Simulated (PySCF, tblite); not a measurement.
# C2H11FOSSi2, a complex of two parts: infrared bands, interaction energy and NMR shifts, part 2 of 4

tblite 0.8.0 and PySCF 2.14.0. Atoms count from 0, parts from 1. Earlier steps stand in the parts before.

### Step 5. Shielding tensors: PBE0/pcSseg-1

Job settings and geometry (Å):

```
{"job": {"kind": "nmr", "xc": "PBE0", "basis": "pcSseg-1"}, "charge": 0, "multiplicity": 1, "parts": [{"atoms": "0-14", "charge": 0, "multiplicity": 1}, {"atoms": "15-17", "charge": 0, "multiplicity": 1}]}
C     -0.169985     0.839572    -1.850645
Si    -0.863524     1.071518    -0.107457
F     -1.044061     2.661062     0.147513
C      0.362241     0.546824     1.262734
O      0.390167    -0.836361     1.536108
Si     0.774830    -2.081899     0.570388
H      0.777253     1.361858    -1.968708
H     -0.855505     1.242364    -2.591402
H     -0.001152    -0.205750    -2.090652
H     -2.192901     0.515360     0.110498
H      0.092978     1.040532     2.202773
H      1.378647     0.875676     1.016041
H      2.070565    -1.872289    -0.079767
H     -0.243018    -2.249485    -0.473269
H      0.764973    -3.143027     1.561838
S     -2.144193    -1.518033     3.623592
H     -2.851234    -0.627847     2.937520
H     -1.049835    -1.291745     2.907110
```

Method: GIAO PBE0/pcSseg-1 NMR shielding, non-relativistic, gas phase.

Output:

```text
coarse grid: 16040 points
cycle   1  E = -1234.2346842414  dE =  3.428e-01  |g| = 8.462e-01  |ddm| = 3.627e+00
cycle   2  E = -1234.0777614946  dE =  1.569e-01  |g| = 1.287e+00  |ddm| = 1.669e+00
cycle   3  E = -1234.3624749352  dE = -2.847e-01  |g| = 1.188e-01  |ddm| = 1.106e+00
cycle   4  E = -1234.3651387067  dE = -2.664e-03  |g| = 4.467e-02  |ddm| = 1.308e-01
cycle   5  E = -1234.3655123410  dE = -3.736e-04  |g| = 1.253e-02  |ddm| = 3.941e-02
cycle   6  E = -1234.3655359615  dE = -2.362e-05  |g| = 3.801e-03  |ddm| = 1.164e-02
cycle   7  E = -1234.3655383323  dE = -2.371e-06  |g| = 8.275e-04  |ddm| = 3.378e-03
final grid: 139920 points
cycle   8  E = -1234.4228931847  dE = -2.714e-05  |g| = 9.865e-03  |ddm| = 2.286e-02
cycle   9  E = -1234.4228794938  dE =  1.369e-05  |g| = 1.315e-02  |ddm| = 1.512e-02
cycle  10  E = -1234.4229120216  dE = -3.253e-05  |g| = 1.583e-03  |ddm| = 8.997e-03
cycle  11  E = -1234.4229125135  dE = -4.919e-07  |g| = 1.838e-04  |ddm| = 1.489e-03
cycle  12  E = -1234.4229125201  dE = -6.600e-09  |g| = 6.407e-05  |ddm| = 2.017e-04
cycle  13  E = -1234.4229125209  dE = -7.487e-10  |g| = 2.183e-05  |ddm| = 6.435e-05
converged SCF energy = -1234.4229125209

GIAO shielding tensors (ppm)
atom      isotropic    diamagn.    paramagn.     s11        s22        s33       span
  0 C      185.233     256.729     -71.496    172.071    189.282    194.348     22.277
  1 Si     330.680     879.025    -548.346    282.943    344.150    364.946     82.004
  2 F      381.374     467.616     -86.242    358.521    385.226    400.375     41.855
  3 C      128.276     252.602    -124.326     95.227    109.500    180.101     84.874
  4 O      350.851     395.202     -44.351    288.171    364.658    399.723    111.552
  5 Si     383.092     880.939    -497.847    339.659    345.108    464.509    124.850
  6 H       31.033      31.714      -0.681     27.265     28.405     37.428     10.163
  7 H       30.860      29.307       1.554     26.569     27.643     38.368     11.799
  8 H       31.420      33.444      -2.024     27.070     29.600     37.589     10.519
  9 H       26.400      31.202      -4.802     23.653     25.204     30.343      6.691
 10 H       27.493      30.637      -3.145     23.265     27.472     31.741      8.476
 11 H       27.824      32.281      -4.457     23.947     26.910     32.614      8.667
 12 H       26.837      30.626      -3.789     24.218     24.542     31.752      7.534
 13 H       26.867      31.731      -4.864     23.853     25.904     30.844      6.991
 14 H       26.794      29.589      -2.794     22.631     25.769     31.983      9.351
 15 S      749.161    1057.047    -307.886    633.470    681.255    932.757    299.287
 16 H       31.426      32.297      -0.871     23.510     29.005     41.762     18.252
 17 H       28.706      32.196      -3.490     18.544     21.405     46.169     27.625

== part 1 alone, relaxed ==
coarse grid: 13176 points
cycle   1  E = -835.0117850216  dE =  3.998e-01  |g| = 8.498e-01  |ddm| = 3.352e+00
cycle   2  E = -834.8371614594  dE =  1.746e-01  |g| = 1.317e+00  |ddm| = 1.708e+00
cycle   3  E = -835.1377857870  dE = -3.006e-01  |g| = 1.054e-01  |ddm| = 1.156e+00
cycle   4  E = -835.1396087534  dE = -1.823e-03  |g| = 4.640e-02  |ddm| = 1.009e-01
cycle   5  E = -835.1400254249  dE = -4.167e-04  |g| = 9.834e-03  |ddm| = 3.760e-02
cycle   6  E = -835.1400372205  dE = -1.180e-05  |g| = 3.894e-03  |ddm| = 8.885e-03
cycle   7  E = -835.1400401830  dE = -2.962e-06  |g| = 3.126e-04  |ddm| = 3.140e-03
final grid: 117432 points
cycle   8  E = -835.1894720623  dE = -1.959e-05  |g| = 9.244e-03  |ddm| = 1.696e-02
cycle   9  E = -835.1894571298  dE =  1.493e-05  |g| = 1.297e-02  |ddm| = 1.348e-02
cycle  10  E = -835.1894881979  dE = -3.107e-05  |g| = 1.208e-03  |ddm| = 8.485e-03
cycle  11  E = -835.1894884972  dE = -2.993e-07  |g| = 1.556e-04  |ddm| = 1.065e-03
cycle  12  E = -835.1894885022  dE = -5.009e-09  |g| = 3.864e-05  |ddm| = 1.580e-04
cycle  13  E = -835.1894885024  dE = -1.994e-10  |g| = 2.150e-05  |ddm| = 4.190e-05
converged SCF energy = -835.1894885024

GIAO shielding tensors (ppm)
atom      isotropic    diamagn.    paramagn.     s11        s22        s33       span
  0 C      185.328     256.333     -71.006    173.461    188.820    193.702     20.242
  1 Si     329.851     878.017    -548.165    284.401    341.574    363.579     79.178
  2 F      383.473     467.100     -83.628    360.567    387.036    402.814     42.247
  3 C      127.538     251.003    -123.466     95.344    107.865    179.404     84.060
  4 O      361.421     394.532     -33.111    298.593    383.297    402.373    103.780
  5 Si     386.921     880.450    -493.528    341.609    347.069    472.086    130.477
  6 H       31.066      31.707      -0.641     27.459     28.488     37.250      9.791
  7 H       30.896      29.039       1.857     26.691     27.734     38.265     11.574
  8 H       31.427      33.140      -1.713     27.204     29.329     37.749     10.545
  9 H       26.287      29.636      -3.349     23.267     24.892     30.703      7.436
 10 H       27.426      29.224      -1.798     22.779     27.332     32.168      9.388
 11 H       27.814      31.618      -3.803     23.944     27.246     32.254      8.310
 12 H       26.842      30.542      -3.699     24.384     24.884     31.260      6.876
 13 H       26.813      31.087      -4.274     23.549     26.123     30.767      7.218
 14 H       26.897      29.389      -2.492     23.050     25.074     32.565      9.515

== part 2 alone, relaxed ==
coarse grid: 2864 points
cycle   1  E = -399.2102474350  dE = -6.650e-02  |g| = 1.648e-01  |ddm| = 1.346e+00
cycle   2  E = -399.2139253027  dE = -3.678e-03  |g| = 1.500e-01  |ddm| = 4.194e-01
cycle   3  E = -399.2202348679  dE = -6.310e-03  |g| = 1.088e-02  |ddm| = 1.886e-01
cycle   4  E = -399.2202461402  dE = -1.127e-05  |g| = 1.085e-03  |ddm| = 5.964e-03
cycle   5  E = -399.2202463641  dE = -2.239e-07  |g| = 3.685e-04  |ddm| = 1.254e-03
final grid: 22496 points
cycle   6  E = -399.2279873245  dE = -4.956e-06  |g| = 2.490e-03  |ddm| = 1.004e-02
cycle   7  E = -399.2279876614  dE = -3.369e-07  |g| = 2.113e-03  |ddm| = 5.135e-03
cycle   8  E = -399.2279885959  dE = -9.345e-07  |g| = 3.548e-05  |ddm| = 2.413e-03
cycle   9  E = -399.2279885963  dE = -3.453e-10  |g| = 1.479e-05  |ddm| = 5.292e-05
converged SCF energy = -399.2279885963

GIAO shielding tensors (ppm)
atom      isotropic    diamagn.    paramagn.     s11        s22        s33       span
  0 S      732.317    1055.777    -323.460    604.614    674.806    917.531    312.917
  1 H       30.934      30.033       0.901     24.129     26.649     42.025     17.896
  2 H       30.934      30.033       0.901     24.129     26.649     42.025     17.896
```

Run time: 81 s. Hardware: 1 thread of Arm Neoverse N1, shared host; peak memory 0.89 GiB.

Shifts follow as δ = σ(reference) − σ, with reference shieldings (ppm) from runs at the same level and on the same kind of geometry: ¹H TMS 31.72, ¹³C TMS 186.9, ²⁹Si TMS 349.2, ¹⁹F CFCl3 170.9, ¹⁷O H2O 336.1, ³³S CS2 504. The references are single molecules in the gas phase, so shifts against H2O, NH3, PH3, H3PO4 or CFCl3 are not on the usual liquid scales and can be off by tens of ppm.

| atoms | environment | σ (ppm) | δ (ppm) |
| --- | --- | --- | --- |
| C3 | carbon bonded to O, Si, 2 H | 128.3 | 58.6 |
| C0 | carbon bonded to Si, 3 H | 185.2 | 1.7 |
| H9 | hydrogen on a silicon bonded to 2 C, F | 26.40 | 5.32 |
| H14 | hydrogen on a silicon bonded to O | 26.79 | 4.92 |
| H12 | hydrogen on a silicon bonded to O | 26.84 | 4.88 |
| H13 | hydrogen on a silicon bonded to O | 26.87 | 4.85 |
| H10 | hydrogen on a carbon bonded to O, Si | 27.49 | 4.22 |
| H11 | hydrogen on a carbon bonded to O, Si | 27.82 | 3.89 |
| H17 | hydrogen on a sulfur | 28.71 | 3.01 |
| H7 | hydrogen on a carbon bonded to Si | 30.86 | 0.86 |
| H6 | hydrogen on a carbon bonded to Si | 31.03 | 0.68 |
| H8 | hydrogen on a carbon bonded to Si | 31.42 | 0.30 |
| H16 | hydrogen on a sulfur | 31.43 | 0.29 |
| Si1 | silicon bonded to 2 C, F, H | 330.7 | 18.5 |
| Si5 | silicon bonded to O, 3 H | 383.1 | -33.9 |
| F2 | fluorine bonded to Si | 381.4 | -210.4 |
| O4 | oxygen bonded to C, Si | 350.9 | -14.8 |
| S15 | sulfur bonded to 2 H | 749 | -245 |

The run also stored atomic charges by several schemes (e):

```csv
atoms,Mulliken,IAO,Hirshfeld,ESP fit
C0,-0.67,-0.74,-0.21,-0.79
Si1,1.00,1.21,0.45,0.94
F2,-0.43,-0.54,-0.21,-0.35
C3,-0.22,-0.36,-0.08,-0.52
O4,-0.67,-0.63,-0.20,-0.16
Si5,0.68,0.86,0.38,0.36
S15,-0.32,-0.24,-0.14,-0.39
```

Mayer bond orders: C0–Si1 0.95, Si1–F2 0.92, Si1–C3 0.88, C3–O4 0.82, O4–Si5 0.92.

What binding changes (parts relaxed alone, same level, their own basis):

```
atom  σ alone (ppm)  σ in the cluster  shift on binding (ppm)
 S15         732.32            749.16                  -16.84
  O4         361.42            350.85                  +10.57
 Si5         386.92            383.09                   +3.83
  F2         383.47            381.37                   +2.10
 Si1         329.85            330.68                   -0.83
 H17          30.93             28.71                   +2.23
 H16          30.93             31.43                   -0.49
  H9          26.29             26.40                   -0.11
 H14          26.90             26.79                   +0.10
```

### Step 6. Counterpoise and decomposition: r2SCAN-D4/def2-SVPD

Same as in step 5 but for these lines:

```diff
@@ -1,2 +1,2 @@
-{"job": {"kind": "nmr", "xc": "PBE0", "basis": "pcSseg-1"}, "charge": 0, "multiplicity": 1, "parts": [{"atoms": "0-14", "charge": 0, "multiplicity": 1}, {"atoms": "15-17", "charge": 0, "multiplicity": 1}]}
+{"job": {"kind": "inter", "xc": "r2SCAN", "basis": "def2-SVPD", "disp": "d4"}, "charge": 0, "multiplicity": 1, "parts": [{"atoms": "0-14", "charge": 0, "multiplicity": 1}, {"atoms": "15-17", "charge": 0, "multiplicity": 1}]}
 C     -0.169985     0.839572    -1.850645
```

Method: r2SCAN-D4/def2-SVPD interaction energy, counterpoise and uncorrected, gas phase.

Output:

```text
part 1, own basis, geometry of the cluster
coarse grid: 55912 points
cycle   1  E = -835.0661907555  dE =  2.838e-01  |g| = 8.738e-01  |ddm| = 4.926e+00
cycle   2  E = -834.6355798772  dE =  4.306e-01  |g| = 1.710e+00  |ddm| = 2.663e+00
cycle   3  E = -835.2065844927  dE = -5.710e-01  |g| = 1.982e-01  |ddm| = 1.894e+00
cycle   4  E = -835.2142353769  dE = -7.651e-03  |g| = 7.976e-02  |ddm| = 2.819e-01
cycle   5  E = -835.2154788042  dE = -1.243e-03  |g| = 2.318e-02  |ddm| = 1.013e-01
cycle   6  E = -835.2155649859  dE = -8.618e-05  |g| = 7.793e-03  |ddm| = 2.876e-02
cycle   7  E = -835.2155793676  dE = -1.438e-05  |g| = 8.098e-04  |ddm| = 9.646e-03
cycle   8  E = -835.2155795357  dE = -1.681e-07  |g| = 2.901e-04  |ddm| = 1.932e-03
final grid: 117432 points
cycle   9  E = -835.2150837039  dE = -6.877e-07  |g| = 1.733e-03  |ddm| = 1.322e-02
cycle  10  E = -835.2150824520  dE =  1.252e-06  |g| = 3.031e-03  |ddm| = 4.938e-03
cycle  11  E = -835.2150843023  dE = -1.850e-06  |g| = 3.529e-04  |ddm| = 3.187e-03
cycle  12  E = -835.2150843296  dE = -2.736e-08  |g| = 7.559e-05  |ddm| = 5.162e-04
cycle  13  E = -835.2150843311  dE = -1.426e-09  |g| = 1.518e-05  |ddm| = 1.021e-04
cycle  14  E = -835.2150843311  dE = -6.776e-11  |g| = 2.974e-06  |ddm| = 2.814e-05
converged SCF energy = -835.2150843311

part 2, own basis, geometry of the cluster
coarse grid: 11264 points
cycle   1  E = -399.2345776680  dE = -5.880e-02  |g| = 1.424e-01  |ddm| = 1.427e+00
cycle   2  E = -399.2334326332  dE =  1.145e-03  |g| = 1.619e-01  |ddm| = 4.153e-01
cycle   3  E = -399.2417918472  dE = -8.359e-03  |g| = 8.991e-03  |ddm| = 2.276e-01
cycle   4  E = -399.2418117299  dE = -1.988e-05  |g| = 4.422e-03  |ddm| = 1.290e-02
cycle   5  E = -399.2418188906  dE = -7.161e-06  |g| = 1.464e-04  |ddm| = 4.527e-03
final grid: 22496 points
cycle   6  E = -399.2411915456  dE = -1.100e-07  |g| = 4.649e-04  |ddm| = 1.684e-03
cycle   7  E = -399.2411915409  dE =  4.673e-09  |g| = 4.608e-04  |ddm| = 1.283e-03
cycle   8  E = -399.2411916033  dE = -6.233e-08  |g| = 4.176e-05  |ddm| = 6.808e-04
cycle   9  E = -399.2411916039  dE = -6.381e-10  |g| = 3.539e-06  |ddm| = 4.797e-05
converged SCF energy = -399.2411916039

part 1, own basis, relaxed alone
coarse grid: 55912 points
cycle   1  E = -835.0660219097  dE =  2.952e-01  |g| = 8.736e-01  |ddm| = 4.957e+00
cycle   2  E = -834.6470394368  dE =  4.190e-01  |g| = 1.696e+00  |ddm| = 2.665e+00
cycle   3  E = -835.2065844339  dE = -5.595e-01  |g| = 1.908e-01  |ddm| = 1.888e+00
cycle   4  E = -835.2136579114  dE = -7.073e-03  |g| = 7.829e-02  |ddm| = 2.776e-01
cycle   5  E = -835.2148820650  dE = -1.224e-03  |g| = 2.221e-02  |ddm| = 9.919e-02
cycle   6  E = -835.2149598786  dE = -7.781e-05  |g| = 7.818e-03  |ddm| = 2.776e-02
cycle   7  E = -835.2149741729  dE = -1.429e-05  |g| = 8.089e-04  |ddm| = 9.609e-03
cycle   8  E = -835.2149743386  dE = -1.657e-07  |g| = 2.935e-04  |ddm| = 1.906e-03
final grid: 117432 points
cycle   9  E = -835.2144800161  dE = -5.979e-07  |g| = 1.838e-03  |ddm| = 1.298e-02
cycle  10  E = -835.2144785542  dE =  1.462e-06  |g| = 3.260e-03  |ddm| = 5.335e-03
cycle  11  E = -835.2144806884  dE = -2.134e-06  |g| = 3.430e-04  |ddm| = 3.442e-03
cycle  12  E = -835.2144807144  dE = -2.598e-08  |g| = 7.481e-05  |ddm| = 5.115e-04
cycle  13  E = -835.2144807158  dE = -1.368e-09  |g| = 1.466e-05  |ddm| = 1.004e-04
cycle  14  E = -835.2144807158  dE = -6.435e-11  |g| = 2.530e-06  |ddm| = 2.773e-05
converged SCF energy = -835.2144807158

part 2, own basis, relaxed alone
coarse grid: 11264 points
cycle   1  E = -399.2345568304  dE = -5.808e-02  |g| = 1.422e-01  |ddm| = 1.428e+00
cycle   2  E = -399.2334326921  dE =  1.124e-03  |g| = 1.615e-01  |ddm| = 4.145e-01
cycle   3  E = -399.2417463588  dE = -8.314e-03  |g| = 9.089e-03  |ddm| = 2.272e-01
cycle   4  E = -399.2417667727  dE = -2.041e-05  |g| = 4.456e-03  |ddm| = 1.305e-02
cycle   5  E = -399.2417740480  dE = -7.275e-06  |g| = 1.459e-04  |ddm| = 4.569e-03
final grid: 22496 points
cycle   6  E = -399.2411574641  dE = -1.085e-07  |g| = 4.829e-04  |ddm| = 1.748e-03
cycle   7  E = -399.2411574580  dE =  6.156e-09  |g| = 4.833e-04  |ddm| = 1.346e-03
cycle   8  E = -399.2411575268  dE = -6.883e-08  |g| = 4.258e-05  |ddm| = 7.129e-04
cycle   9  E = -399.2411575275  dE = -6.615e-10  |g| = 3.344e-06  |ddm| = 4.824e-05
converged SCF energy = -399.2411575275

cluster
final grid: 139920 points
cycle   1  E = -1234.4608296292  dE = -6.536e-03  |g| = 2.533e-02  |ddm| = 1.568e+00
cycle   2  E = -1234.4607570056  dE =  7.262e-05  |g| = 3.294e-02  |ddm| = 1.098e-01
cycle   3  E = -1234.4610010948  dE = -2.441e-04  |g| = 8.818e-03  |ddm| = 5.178e-02
cycle   4  E = -1234.4610179708  dE = -1.688e-05  |g| = 1.320e-03  |ddm| = 1.209e-02
cycle   5  E = -1234.4610183766  dE = -4.059e-07  |g| = 5.234e-04  |ddm| = 2.359e-03
cycle   6  E = -1234.4610184361  dE = -5.943e-08  |g| = 1.702e-04  |ddm| = 7.599e-04
cycle   7  E = -1234.4610184416  dE = -5.512e-09  |g| = 5.445e-05  |ddm| = 2.816e-04
cycle   8  E = -1234.4610184422  dE = -6.571e-10  |g| = 1.398e-05  |ddm| = 8.095e-05
converged SCF energy = -1234.4610184422

part 1 in the basis of the cluster
final grid: 139920 points
cycle   1  E = -835.2159226233  dE = -8.389e-04  |g| = 1.719e-03  |ddm| = 1.217e+00
cycle   2  E = -835.2159231629  dE = -5.396e-07  |g| = 1.144e-03  |ddm| = 1.377e-02
cycle   3  E = -835.2159234538  dE = -2.909e-07  |g| = 3.967e-04  |ddm| = 3.157e-03
cycle   4  E = -835.2159234847  dE = -3.094e-08  |g| = 2.039e-04  |ddm| = 7.460e-04
cycle   5  E = -835.2159234924  dE = -7.662e-09  |g| = 5.547e-05  |ddm| = 2.640e-04
cycle   6  E = -835.2159234930  dE = -6.230e-10  |g| = 1.774e-05  |ddm| = 1.038e-04
converged SCF energy = -835.2159234930

part 2 in the basis of the cluster
final grid: 139920 points
cycle   1  E = -399.2417145881  dE = -5.294e-04  |g| = 1.404e-03  |ddm| = 6.289e-01
cycle   2  E = -399.2417150141  dE = -4.260e-07  |g| = 7.284e-04  |ddm| = 1.414e-02
cycle   3  E = -399.2417151330  dE = -1.189e-07  |g| = 4.636e-04  |ddm| = 2.714e-03
cycle   4  E = -399.2417152064  dE = -7.345e-08  |g| = 1.596e-05  |ddm| = 7.246e-04
cycle   5  E = -399.2417152065  dE = -6.958e-11  |g| = 7.722e-06  |ddm| = 4.430e-05
converged SCF energy = -399.2417152065

Interaction energy (kcal/mol)
  counterpoise       -2.851
  uncorrected        -3.711
  dispersion part    -0.731
  deformation        -0.397
  binding            -3.248

Decomposition of the uncorrected value (kcal/mol)
  electrostatic      -5.771
  Pauli               7.011
  orbital            -4.220
  dispersion         -0.731

Charge of each part in the cluster: 0.024 -0.024
```

Wall time 3.9 min (1 thread of Arm Neoverse N1, shared host); peak memory 0.64 GiB.

In short: -2.85 kcal/mol with counterpoise, basis-set superposition error 0.86.

(Continued in part 3 of 4.)
